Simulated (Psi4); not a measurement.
**C2F4O (trifluoroacetyl fluoride) at CAM-B3LYP/cc-pVDZ**

Aim: the energy change on altering one bond length of C2F4O (trifluoroacetyl fluoride) at CAM-B3LYP/cc-pVDZ, from 2 runs. 

The results are computed with Psi4 1.11.

### Step 1. The structure to begin with

C2F4O: 7 atoms, total charge 0, spin state singlet. SMILES: `O=C(F)C(F)(F)F`. The coordinates come from a PBE0-D4/def2-TZVP relaxation.

Bond lengths: O1–C2 1.172 Å, C2–F3 1.326 Å, C2–C4 1.542 Å, C4–F5 1.330 Å, C4–F6 1.330 Å, C4–F7 1.318 Å. Angles: O1–C2–F3 124.0°, O1–C2–C4 126.4°, F3–C2–C4 109.5°, C2–C4–F5 109.8°, C2–C4–F6 109.8°, C2–C4–F7 110.2°, F5–C4–F6 108.7°, F5–C4–F7 109.1°, F6–C4–F7 109.1°.

### Step 2. The energy at CAM-B3LYP/cc-pVDZ

job.json reads:

```json
{
 "schema_name": "qcschema_input",
 "schema_version": 1,
 "molecule": {
  "schema_name": "qcschema_molecule",
  "schema_version": 2,
  "symbols": ["O", "C", "F", "C", "F", "F", "F"],
  "geometry": [2.00533957, -2.63837892, 1.32496258, 0.16814783, -1.50820932, 0.82231432, -2.14831625, -2.26957997, 1.39813277, 0.03429853, 1.04284536, -0.57908767, -1.31880207, 0.79041575, -2.68103004, -1.06642914, 2.76198591, 0.8859603, 2.32578043, 1.8209212, -1.17127115],
  "molecular_charge": 0,
  "molecular_multiplicity": 1,
  "fix_symmetry": "c1",
  "fix_com": true,
  "fix_orientation": true
 },
 "driver": "energy",
 "model": {
  "method": "cam-b3lyp",
  "basis": "cc-pVDZ"
 },
 "keywords": {
  "reference": "rks",
  "puream": true,
  "e_convergence": 1e-09,
  "d_convergence": 1e-08,
  "scf_type": "pk",
  "dft_radial_points": 99,
  "dft_spherical_points": 590,
  "scf_properties": ["MULLIKEN_CHARGES", "LOWDIN_CHARGES", "QUADRUPOLE"]
 }
}
```

On the command line:

```console
$ psi4 --qcschema job.json -n 1 --memory 2200MB
```

stdout:

```text
[...]
  Running in c1 symmetry.
[...]
  Nuclear repulsion =  336.982269640956758
[...]
  Multiplicity = 1
[...]
  Nalpha       = 28
  Nbeta        = 28
[...]
    Number of basis functions: 98
[...]
   @RKS iter   1:  -550.50640443758368   -2.26472e-01   7.32134e-03 DIIS/ADIIS
[...]
   @RKS iter  13:  -550.68336039849635   -1.36424e-12   5.64807e-09 DIIS
[...]
    Orbital Energies [Eh]
    ---------------------
    Doubly Occupied:
       1A    -24.838504     2A    -24.837071     3A    -24.836426
       4A    -24.836409     5A    -19.277652     6A    -10.545577
       7A    -10.469021     8A     -1.440334     9A     -1.376042
      10A     -1.345319    11A     -1.343581    12A     -1.204177
      13A     -0.862332    14A     -0.757369    15A     -0.707548
      16A     -0.702472    17A     -0.692569    18A     -0.612252
      19A     -0.597884    20A     -0.571070    21A     -0.566321
      22A     -0.564328    23A     -0.532389    24A     -0.528985
      25A     -0.506990    26A     -0.490098    27A     -0.481740
      28A     -0.411056
[...]
  @RKS Final Energy:  -550.68336039849635
   => Energetics <=
    Nuclear Repulsion Energy =            336.9822696409567584
    One-Electron Energy =               -1432.1726275777716637
    Two-Electron Energy =                 590.0070811658287084
    DFT Exchange-Correlation Energy =     -45.5000836275100511
    Empirical Dispersion Energy =           0.0000000000000000
    VV10 Nonlocal Energy =                  0.0000000000000000
    Total Energy =                       -550.6833603984963474
[...]
 Multipole Moments:
 ------------------------------------------------------------------------------------
     Multipole            Electronic (a.u.)      Nuclear  (a.u.)        Total (a.u.)
 ------------------------------------------------------------------------------------
 L = 1.  Multiply by 2.5417464519 to convert [e a0] to [Debye]
 Dipole X            :          2.4118483           -2.6125086           -0.2006602
 Dipole Y            :         -3.8807022            4.0344709            0.1537687
 Dipole Z            :          1.9826861           -2.0548125           -0.0721265
 Magnitude           :                                                    0.2628908
 L = 2.  Multiply by 1.3450342976 to convert [e a0^2] to [Debye ang]
 Quadrupole XX       :       -176.4159719          148.4570408          -27.9589311
 Quadrupole XY       :         -1.5886192            2.4729986            0.8843793
[...]
  Mulliken Charges: (a.u.)
   Center  Symbol    Alpha    Beta     Spin     Total
       1     O     4.05416  4.05416  0.00000 -0.10831
       2     C     2.91600  2.91600  0.00000  0.16800
       3     F     4.55968  4.55968  0.00000 -0.11936
       4     C     2.77787  2.77787  0.00000  0.44425
       5     F     4.56706  4.56706  0.00000 -0.13411
       6     F     4.56711  4.56711  0.00000 -0.13422
       7     F     4.55813  4.55813  0.00000 -0.11625
   Total alpha = 28.00000, Total beta = 28.00000, Total charge = -0.00000
  Lowdin Charges: (a.u.)
[...]
```

The result, in JSON:

```text
{
 "driver": "energy",
 "model": {
  "method": "cam-b3lyp",
  "basis": "cc-pVDZ"
 },
 "success": true,
 "return_result": -550.6833603984963,
 "properties": {
  "calcinfo_nbasis": 98,
  "calcinfo_nmo": 98,
  "calcinfo_nalpha": 28,
  "calcinfo_nbeta": 28,
  "calcinfo_natom": 7,
  "nuclear_repulsion_energy": 336.98226964095676,
  "return_energy": -550.6833603984963,
  "scf_one_electron_energy": -1432.1726275777717,
  "scf_two_electron_energy": 590.0070811658287,
  "scf_xc_energy": -45.50008362751005,
  "scf_dipole_moment": [-0.20066020247503635, 0.15376871577133233, -0.07212645587996258],
  "scf_total_energy": -550.6833603984963,
  "scf_iterations": 13
 }
}
```

Run time: 17 s. Hardware: 1 thread of Intel Xeon 6975P-C (Granite Rapids), shared host; peak memory 1.4 GiB.

### Step 3. The distorted shape: energy and forces at CAM-B3LYP/cc-pVDZ

c2f4o.xyz reads:

```xyz
7
C2F4O
O      0.697396    -1.519693     0.795152
C     -0.274804    -0.921633     0.529162
F     -1.500624    -1.324533     0.833872
C     -0.345634     0.428327    -0.212428
F     -1.061664     0.294747    -1.324728
F     -0.928114     1.338057     0.562842
F      1.230750     0.963590    -0.619810
```

run_ase.py reads:

```python
import numpy as np
from ase.calculators.psi4 import Psi4
from ase.io import read

a = read('c2f4o.xyz')
calc = Psi4(atoms=a, method='cam-b3lyp', basis='cc-pVDZ', memory='2200MB', num_threads=1, charge=0, multiplicity=1, label='calc')
calc.psi4.set_options({'puream': True, 'e_convergence': 1e-09, 'd_convergence': 1e-08, 'scf_type': 'pk', 'dft_radial_points': 99, 'dft_spherical_points': 590})
a.calc = calc

forces = a.get_forces()
print(f'energy: {a.get_potential_energy():.6f} eV')
print('forces / eV A^-1')
print(np.round(forces, 5))
```

On the command line:

```console
$ python run_ase.py
```

calc.dat:

```text
[...]
  Running in c1 symmetry.
[...]
  Nuclear repulsion =  323.089074049314149
[...]
  Multiplicity = 1
[...]
  Nalpha       = 28
  Nbeta        = 28
[...]
    Number of basis functions: 98
[...]
   @RKS iter   1:  -550.39516696883345   -5.41269e-01   7.99067e-03 ADIIS/DIIS
[...]
   @RKS iter  13:  -550.62315549759717   -6.36646e-12   7.96728e-09 DIIS
[...]
    Orbital Energies [Eh]
    ---------------------
    Doubly Occupied:
       1A    -24.869783     2A    -24.869768     3A    -24.855105
       4A    -24.772694     5A    -19.287724     6A    -10.567677
       7A    -10.487492     8A     -1.437044     9A     -1.390214
      10A     -1.367901    11A     -1.222005    12A     -1.211013
      13A     -0.878393    14A     -0.760624    15A     -0.709072
      16A     -0.707411    17A     -0.665245    18A     -0.625114
      19A     -0.605221    20A     -0.588327    21A     -0.567404
      22A     -0.547548    23A     -0.534152    24A     -0.493884
      25A     -0.492821    26A     -0.460435    27A     -0.459297
      28A     -0.422216
[...]
  @RKS Final Energy:  -550.62315549759717
   => Energetics <=
    Nuclear Repulsion Energy =            323.0890740493141493
    One-Electron Energy =               -1404.5127926687712261
    Two-Electron Energy =                 576.1691556368815554
    DFT Exchange-Correlation Energy =     -45.3685925150217102
    Empirical Dispersion Energy =           0.0000000000000000
    VV10 Nonlocal Energy =                  0.0000000000000000
    Total Energy =                       -550.6231554975972813
[...]
 Multipole Moments:
 ------------------------------------------------------------------------------------
     Multipole            Electronic (a.u.)      Nuclear  (a.u.)        Total (a.u.)
 ------------------------------------------------------------------------------------
 L = 1.  Multiply by 2.5417464519 to convert [e a0] to [Debye]
 Dipole X            :         -1.6305924            0.8606886           -0.7699039
 Dipole Y            :          1.3468099           -1.4041349           -0.0573250
 Dipole Z            :         -0.6342828            0.7191803            0.0848975
 Magnitude           :                                                    0.7766889
[...]
  -Total Gradient:
     Atom            X                  Y                   Z
    ------   -----------------  -----------------  -----------------
       1       -0.005083094372     0.004328520168    -0.002059912760
       2       -0.017849521243    -0.008891189280     0.006173879550
       3        0.005127018382    -0.003341085151     0.001502310799
       4       -0.044844356806    -0.026404785217     0.017767663544
       5       -0.022030414740    -0.007077846516    -0.009749379430
       6       -0.020389035397     0.005762709629     0.013487005359
       7        0.105094469623     0.035626173073    -0.027128670919
[...]
```

On the terminal:

```text
energy: -14983.219238 eV
forces / eV A^-1
[[ 0.26138 -0.22258  0.10592]
 [ 0.91786  0.4572  -0.31747]
 [-0.26364  0.17181 -0.07725]
 [ 2.30599  1.35779 -0.91365]
 [ 1.13285  0.36396  0.50133]
 [ 1.04845 -0.29633 -0.69353]
 [-5.40417 -1.83197  1.39501]]
```

It took 32 s on 1 thread of Intel Xeon 6975P-C (Granite Rapids), shared host; peak memory 1.3 GiB.

### Step 4. Summary of results

Level: CAM-B3LYP/cc-pVDZ.

| quantity | value |
| --- | --- |
| first shape: total energy | -550.68336 Eh |
| first shape: dipole moment | 0.67 D |
| first shape: HOMO energy | -11.19 eV |
| first shape: LUMO energy | -0.13 eV |
| first shape: HOMO–LUMO gap | 11.06 eV |
| distorted shape: total energy | -550.62316 Eh |
| distorted shape: dipole moment | 1.97 D |
| distorted shape: HOMO energy | -11.49 eV |
| distorted shape: LUMO energy | -0.53 eV |
| distorted shape: HOMO–LUMO gap | 10.96 eV |
| distorted shape: largest force on an atom | 5.874 eV/Å |
| energy change with the C4–F7 bond stretched from 1.318 to 1.714 Å | 1.638 eV |

**Reading.** With the C4–F7 bond stretched from 1.318 to 1.714 Å the energy rises by 1.64 eV (158 kJ/mol). The first shape isn't relaxed at this level, so the change isn't measured from a minimum.
